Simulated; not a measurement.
# BaTe: restoring forces

BaTe is deformed so: atom 2 (Te) moved by (0.141, 0.141, 0.000) Å. What stress and forces result, by LAPW, PAW and all-electron datasets made for the crystal?

Method: DFT PBE, scalar-relativistic.

1 further run of the same task is left out (set aside as unsound or not needed).

## 1. The system as given

Symmetry: Fm-3m, No. 225, cubic system. Conventional cell: a = 7.064 Å, b = 7.064 Å, c = 7.064 Å, α = 90.00°, β = 90.00°, γ = 90.00°. Ba (site symmetry m-3m) has 6 Te at 3.53 Å as nearest neighbours. Te (site symmetry m-3m) has 6 Ba at 3.53 Å as nearest neighbours.

Coordinates:

```cif
data_structure
_symmetry_space_group_name_H-M 'Fm-3m'
_symmetry_Int_Tables_number 225
_cell_length_a 7.0639
_cell_length_b 7.0639
_cell_length_c 7.0639
_cell_angle_alpha 90.000
_cell_angle_beta 90.000
_cell_angle_gamma 90.000
_cell_volume 352.48
loop_
_atom_site_label
_atom_site_type_symbol
_atom_site_symmetry_multiplicity
_atom_site_Wyckoff_symbol
_atom_site_fract_x
_atom_site_fract_y
_atom_site_fract_z
_atom_site_occupancy
Ba1 Ba 4 a 0.00000 0.00000 0.00000 1
Te1 Te 4 b 0.50000 0.00000 0.00000 1
```

The file gives the conventional cell by its symmetry; the runs use the cell typed in the input.

Atoms are numbered in the order of the input: Ba1, Te2.

## 2. After the deformation

Space group Fm-3m before, Imm2 after.

## 3. All-electron LAPW

File input.yaml:

```yaml
crystal:
  lattice:
    - [0.0, 3.5319393765, 3.5319393765]
    - [3.5319393765, 0.0, 3.5319393765]
    - [3.5319393765, 3.5319393765, 0.0]
  atoms:
    - { symbol: Ba, position: [0.0, 0.0, 0.0] }
    - { symbol: Te, position: [0.5, 0.5, 0.540040608] }
kpoints:
  mp_grid: { grid: [9, 9, 9] }
scf:
  occupations: { method: fermi_dirac, width: 0.03 }
hamiltonian:
  xc: pbe
  pseudopotentials: { kind: all_electron, lapw: { basis_error: 0.0005 } }
output:
  forces: true
  stress: true
  eigenvalues: true
```

Run with:

```console
dft run input.yaml --threads 1 --pin off --max-ram 2048MiB --backend cpu --events-out ev --progress --plain --runs-dir out
```

The log of the run, cut to the lines that bear on the results:

```text
LAPW: plane waves up to 6.271 Å⁻¹, error target 5.0e-4 eV per atom; small_component_spin mean_spin; Te in spheres of 1.728 Å, 24 of its electrons in bands, Dirac shells []; Ba in spheres of 1.666 Å, 28 of its electrons in bands, Dirac shells []
[...]
Pseudopotentials: kind: all_electron
Pseudopotential: Ba, LAPW, valence charge 28, Koelling and Harmon's equation, gaussian nucleus
Pseudopotential: Te, LAPW, valence charge 24, Koelling and Harmon's equation, gaussian nucleus
Functional definition: PBE
[...]
Crystal: 2 atoms, lattice volume = 88.119 Å³
Basis set: ecut = 149.83450373547683 eV, 339 PW (Γ), exchange–correlation at level 2
Bands: 32, of which v1, the nominal top of the filled ones, is band 26 counted from 1 (25 counted from 0)
Symmetry: 4 space group operations
Space group: Imm2 (ITA 44), of the structure as read, at distance tolerance 4.4e-5 Å
k-points: 125 of 729 (time reversal used)
[...]
SCF iter   1: F=—  HF=-406260.340603 eV  |F-HF|=—  |Δ(HF+E_count)|=         —  Δρ=1.46e-2  dr2=5.24e-1  ethr=1.01e-3  ⟨swp⟩=2.2  Hψ=25180  notcnv=0
[...]
the basis was enlarged: its passes take 184.0 KiB over the memory plan, 1 of 1 planned eigensolver slots
[...]
SCF iter   7: F=-406260.251724 eV  HF=-406260.251724 eV  |F-HF|=6.61e-8  |Δ(HF+E_count)|=   2.86e-7  Δρ=5.19e-6  dr2=2.22e-8  ethr=1.45e-9  ⟨swp⟩=3.0  Hψ=13250  notcnv=0
[...]
SCF converged after 7 iterations
Free energy (F): -406260.251724 eV
[...]
E sigma→0 (E₀):  -406260.251724 eV
Fermi energy:    9.044165 eV
[...]
--- Forces (eV/Å), atoms counted from 1 ---
  atom   1  Ba     0.27775886     0.27775886     0.00000000
  atom   2  Te    -0.27778205    -0.27778205     0.00000000
[...]
--- Stress (GPa, compression-positive) ---
        0.468709      -0.124923       0.000000
       -0.124923       0.468709       0.000000
        0.000000       0.000000      -0.083583
  P = ⅓ Tr σ = 0.2846 GPa (2.846 kbar)
--- Band table (eV; the first three rows and the last of 125) ---
[...]
```

Wall time 31 s (1 thread, shared host).

This run gives: pressure 0.28 GPa; gap on the k mesh 1.79 eV (an odd mesh misses the zone boundary); largest force 0.393 eV/Å.

## 4. PAW on the default files

Changes to input.yaml since step 3:

```diff
@@ -14,3 +14,3 @@
   xc: pbe
-  pseudopotentials: { kind: all_electron, lapw: { basis_error: 0.0005 } }
+  pseudopotentials: { kind: paw }
 output:
@@ -19 +19,6 @@
   eigenvalues: true
+  efg: { contact_densities: true }
+  write_density: true
+  write_potential: true
+  elf: true
+  volumetric_format: npy
```

Run with:

```console
dft run input.yaml --threads 1 --pin off --max-ram 2048MiB --backend cpu --events-out ev --progress --plain --runs-dir out
```

The log of the run, cut to the lines that bear on the results:

```text
Te, Ba: output.efg is read without spin–orbit coupling, which moves field gradients at and beside such atoms by some per cent and up to a factor of two; PAW files take it under magnetization.noncollinear and magnetization.spin_orbit
[...]
Pseudopotentials: kind: paw
Pseudopotential: Ba, paw, valence charge 10, recommended cutoff 420 eV (normal)
Pseudopotential: Te, paw, valence charge 16, recommended cutoff 420 eV (normal)
[... 1 set-up line as earlier in the session ...]
[...]
Crystal: 2 atoms, lattice volume = 88.119 Å³
Basis set: ecut = 420 eV, 1759 PW (Γ), exchange–correlation on 72×72×72 points (8 copies of the dense FFT grid, shifted against one another)
Bands: 17, of which v1, the nominal top of the filled ones, is band 13 counted from 1 (12 counted from 0)
[... 2 set-up lines as earlier in the session ...]
[...]
  atom   1  Ba     0.27773364     0.27773364     0.00000000
  atom   2  Te    -0.27772053    -0.27772053     0.00000000
[...]
--- Stress (GPa, compression-positive) ---
        0.465667      -0.124891       0.000000
       -0.124891       0.465667       0.000000
       -0.000000       0.000000      -0.086410
  P = ⅓ Tr σ = 0.2816 GPa (2.816 kbar)
--- PAW observables at the nuclei: V_zz in 10²¹ V/m², potentials from the cell's mean, atoms counted from 1 ---
  atom   1  Ba V_zz =    -0.661014   η = 0.2274   by run symmetry: allowed
            electrostatic potential = -9621.042571 V   contact ρ = 2065463.560445 e/Å³
  atom   2  Te V_zz =    +0.761866   η = 0.9582   by run symmetry: allowed
            electrostatic potential = -8646.976009 V   contact ρ = 1468704.341254 e/Å³
--- Band table (eV; the first three rows and the last of 125) ---
  k-point 0: bands = ["-28.7683", "-28.7675", "-28.7600", "-28.7593", "-28.7587", "-20.8602", "-6.0224", "-6.0153", "-6.0093", "-3.3180", "6.0580", "6.0598", "6.0607", "8.9743", "9.1269", "9.1981", "9.2191"]
[...]
```

It took 15 s on 1 thread, shared host.

Read from it: pressure 0.28 GPa; gap on the k mesh 1.79 eV (an odd mesh misses the zone boundary); largest force 0.393 eV/Å; Vzz Ba1 -0.66 (η = 0.23), Te2 0.76 (η = 0.96) (10²¹ V/m²).

The fields are shown in the conventional cell of this run's space group, carried over from its grid by interpolation.

Density in a lattice plane of the grid's cell (edges 4.99 and 4.99 Å, at 0.000 of the third edge), which holds Ba and Te.

Ten even steps from ' ' (0.03 e/Å³) to '@' (15.98 e/Å³):
```
                                                
                                                
                                                
                                                
                                                
                                                
                    ..::--::..                  
                  ..--**##**--..                
                  ::++@@@@@@++::                
                  ..==##@@##==..                
                    ::==++==::                  
                      ......                    
                                                
                                                
                                                
                                                
                                                
                                                
                                                
                                                
```
Columns run along the first of these edges and rows up along the second, over one cell in 24 and 20 even steps from the bottom left corner. Atoms in the plane (fractional): Ba at (0.00, 0.00), Te at (0.50, 0.54).

ELF in the same plane.

Values, 12 rows by 12 columns:
```
0.25 0.68 0.86 0.39 0.08 0.30 0.48 0.30 0.08 0.39 0.86 0.68
0.88 0.87 0.63 0.15 0.36 0.71 0.75 0.71 0.36 0.15 0.63 0.87
0.61 0.42 0.14 0.33 0.71 0.64 0.58 0.64 0.71 0.33 0.14 0.42
0.05 0.06 0.26 0.70 0.59 0.41 0.27 0.41 0.59 0.70 0.26 0.06
0.04 0.14 0.61 0.72 0.49 0.08 0.00 0.08 0.49 0.72 0.61 0.14
0.05 0.22 0.68 0.72 0.48 0.07 0.01 0.07 0.48 0.72 0.68 0.22
0.03 0.11 0.53 0.75 0.58 0.40 0.25 0.40 0.58 0.75 0.53 0.11
0.06 0.05 0.14 0.57 0.73 0.62 0.57 0.62 0.73 0.57 0.14 0.05
0.65 0.51 0.16 0.14 0.52 0.73 0.75 0.73 0.52 0.14 0.16 0.51
0.88 0.88 0.74 0.16 0.10 0.36 0.50 0.36 0.10 0.16 0.74 0.88
0.24 0.69 0.88 0.52 0.05 0.05 0.09 0.05 0.05 0.52 0.88 0.69
0.05 0.23 0.88 0.62 0.06 0.05 0.08 0.05 0.06 0.62 0.88 0.23
```
Columns run along the first of these edges and rows up along the second, over one cell in 12 and 12 even steps from the bottom left corner. Atoms in the plane (fractional): Ba at (0.00, 0.00), Te at (0.50, 0.54).

Both are smooth fields of the valence electrons: close to the nuclei they are not physical.

Maxima of ELF outside the ion cores: 0.76 beside Te, off the lines to its neighbours, 1.4 Å from Te.

## 5. Datasets made for this crystal

Changes to input.yaml since step 4:

```diff
@@ -14,3 +14,3 @@
   xc: pbe
-  pseudopotentials: { kind: paw }
+  pseudopotentials: { kind: all_electron, datasets: crystal }
 output:
@@ -20,5 +20 @@
   efg: { contact_densities: true }
-  write_density: true
-  write_potential: true
-  elf: true
-  volumetric_format: npy
```

Run with:

```console
dft run input.yaml --threads 1 --pin off --max-ram 2048MiB --backend cpu --events-out ev --progress --plain --runs-dir out
```

The log of the run, cut to the lines that bear on the results:

```text
[...]
Te, Ba: output.efg is read without spin–orbit coupling, which moves field gradients at and beside such atoms by some per cent and up to a factor of two; PAW files take it under magnetization.noncollinear and magnetization.spin_orbit
[...]
[... 1 set-up line as earlier in the session ...]
Pseudopotential: Ba, paw, valence charge 10, recommended cutoff 240 eV (normal), Koelling and Harmon's equation, gaussian nucleus
Pseudopotential: Te, paw, valence charge 16, recommended cutoff 240 eV (normal), Koelling and Harmon's equation, gaussian nucleus
[... 1 set-up line as earlier in the session ...]
[...]
Crystal: 2 atoms, lattice volume = 88.119 Å³
Basis set: ecut = 240 eV, 725 PW (Γ), exchange–correlation on 54×54×54 points (8 copies of the dense FFT grid, shifted against one another)
Bands: 12, of which v1, the nominal top of the filled ones, is band 8 counted from 1 (7 counted from 0)
[... 1 set-up line as earlier in the session ...]
[...]
--- Forces (eV/Å), atoms counted from 1 ---
  atom   1  Ba     0.27774014     0.27774014     0.00000000
  atom   2  Te    -0.27774151    -0.27774151     0.00000000
[...]
--- Stress (GPa, compression-positive) ---
        0.467795      -0.124907       0.000000
       -0.124907       0.467795       0.000000
       -0.000000       0.000000      -0.084321
  P = ⅓ Tr σ = 0.2838 GPa (2.838 kbar)
  It holds what live shells' own plane waves past their cutoff add
--- PAW observables at the nuclei: V_zz in 10²¹ V/m², potentials from the cell's mean, atoms counted from 1 ---
  atom   1  Ba V_zz =    -0.666868   η = 0.2286   by run symmetry: allowed
            electrostatic potential = -9621.024924 V   contact ρ = 2065103.101259 e/Å³
  atom   2  Te V_zz =    +0.750920   η = 0.9786   by run symmetry: allowed
            electrostatic potential = -8646.968594 V   contact ρ = 1468545.527049 e/Å³
--- Band table (eV; the first three rows and the last of 125) ---
  k-point 0: bands = ["-18.7719", "-3.9338", "-3.9268", "-3.9206", "-1.2285", "8.1475", "8.1493", "8.1502", "11.0633", "11.2158"]
[...]
```

It took 29 s on 1 thread, shared host.

Read from it: pressure 0.28 GPa; gap on the k mesh 1.79 eV (an odd mesh misses the zone boundary); largest force 0.393 eV/Å; Vzz Ba1 -0.67 (η = 0.23), Te2 0.75 (η = 0.98) (10²¹ V/m²).

## 6. Side by side

Stress (GPa, compression positive):

```tsv
method	xx	yy	zz	yz	xz	xy
LAPW	0.47	0.47	-0.08	0.00	0.00	-0.12
PAW	0.47	0.47	-0.09	0.00	0.00	-0.12
crystal datasets	0.47	0.47	-0.08	0.00	0.00	-0.12
```

Forces (eV/Å):

```tsv
atom	LAPW x	LAPW y	LAPW z	PAW x	PAW y	PAW z	crystal datasets x	crystal datasets y	crystal datasets z
Ba1	0.278	0.278	0.000	0.278	0.278	0.000	0.278	0.278	0.000
Te2	-0.278	-0.278	0.000	-0.278	-0.278	0.000	-0.278	-0.278	0.000
```

| method | pressure (GPa) | gap on the k mesh (eV) | largest force (eV/Å) | Vzz Ba1 (10²¹ V/m²) | Vzz Te2 (10²¹ V/m²) | SCF cycles, all passes | time |
| --- | --- | --- | --- | --- | --- | --- | --- |
| LAPW | 0.28 | 1.79 | 0.393 | – | – | 7 | 31 s |
| PAW | 0.28 | 1.79 | 0.393 | -0.66 | 0.76 | 6 | 15 s |
| crystal datasets | 0.28 | 1.79 | 0.393 | -0.67 | 0.75 | 18 | 29 s |

## 7. What came out

| quantity | value |
| --- | --- |
| pressure | LAPW 0.28, PAW 0.28, crystal datasets 0.28 GPa |
| largest shear or deviatoric stress (LAPW) | 0.37 GPa |
| force on Te2 along the move | -0.393 eV/Å |

**Reading.** The force on Te2 points against the move, a stiffness of 1.96 eV/Å² with all periodic images moving together. No run of the undeformed cell stands beside it, so the pressure holds what the given cell had before the change. PAW: stress within 0.01 GPa of LAPW, forces within 1 meV/Å. Crystal datasets: stress within 0.01 GPa of LAPW, forces within 1 meV/Å. Spin-orbit coupling is left out, though the cell holds Ba; in elements this heavy it can shift bands and gaps by tenths of an eV.

The gaps are Kohn-Sham values of a semilocal functional, not quasiparticle or optical gaps. Such gaps usually fall short of the measured ones; spin-orbit coupling, left out here, narrows gaps with Te, so the two errors partly cancel.
